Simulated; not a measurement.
# Cs3InBr6: the cost of one run

Program: an electronic-structure code. Level of theory: DFT PBE, scalar-relativistic, plane waves, PAW. These are calculated values, not measurements.

### Step 1. The starting structure

The structure is cubic, space group Fm-3m (No. 225). Conventional cell: a = 12.087 Å, b = 12.087 Å, c = 12.087 Å, α = 90.00°, β = 90.00°, γ = 90.00°. Around Cs (site symmetry -43m) lie 12 Br at 4.29 Å. Around Cs (site symmetry m-3m) lie 6 Br at 3.36 Å. In (site symmetry m-3m) has 6 Br at 2.68 Å in its first shell of neighbours. Around Br (site symmetry 4mm) lie 1 In at 2.68 Å and 1 Cs at 3.36 Å.

Coordinates:

```
CELL_PARAMETERS angstrom
0.00000 6.04357 6.04357
6.04357 0.00000 6.04357
6.04357 6.04357 0.00000
ATOMIC_POSITIONS crystal
Cs 0.75000 0.75000 0.75000
Cs 0.25000 0.25000 0.25000
Cs 0.50000 0.50000 0.50000
In 0.00000 0.00000 0.00000
Br 0.77807 0.22193 0.22193
Br 0.22193 0.22193 0.77807
Br 0.22193 0.77807 0.77807
Br 0.22193 0.77807 0.22193
Br 0.77807 0.22193 0.77807
Br 0.77807 0.77807 0.22193
```

(A quick probe on a coarse mesh, which set the mesh and smearing, is not shown.)

### Step 3. Relaxing cell and atoms

Input file input.yaml:

```yaml
crystal:
  lattice:
    - [0.0, 6.04357081, 6.04357081]
    - [6.04357081, 0.0, 6.04357081]
    - [6.04357081, 6.04357081, 0.0]
  atoms:
    - { symbol: Cs, position: [0.75, 0.75, 0.75] }
    - { symbol: Cs, position: [0.25, 0.25, 0.25] }
    - { symbol: Cs, position: [0.5, 0.5, 0.5] }
    - { symbol: In, position: [0.0, 0.0, 0.0] }
    - { symbol: Br, position: [0.77807213, 0.22192787, 0.22192787] }
    - { symbol: Br, position: [0.22192787, 0.22192787, 0.77807213] }
    - { symbol: Br, position: [0.22192787, 0.77807213, 0.77807213] }
    - { symbol: Br, position: [0.22192787, 0.77807213, 0.22192787] }
    - { symbol: Br, position: [0.77807213, 0.22192787, 0.77807213] }
    - { symbol: Br, position: [0.77807213, 0.77807213, 0.22192787] }
basis:
  ecutwfc: 420
kpoints:
  mp_grid: { grid: [4, 4, 4] }
hamiltonian:
  xc: pbe
scf:
  occupations: { method: gaussian, width: 0.02 }
output:
  forces: true
  stress: true
  eigenvalues: true
relax:
  adjacent_minimum: "off"
  f_tol: 0.01
  max_steps: 80
  cell: { stress_tol: 0.05 }
```

The run is started by

```
> dft run input.yaml --threads 1 --pin off --max-ram 2560MiB --backend cpu --events-out ev --progress --plain --runs-dir out
```

**Question.** How long does this run take on 1 thread of Arm Neoverse V1, shared host, and how much memory does it need?

About 81 s, with a peak of 0.69 GiB.
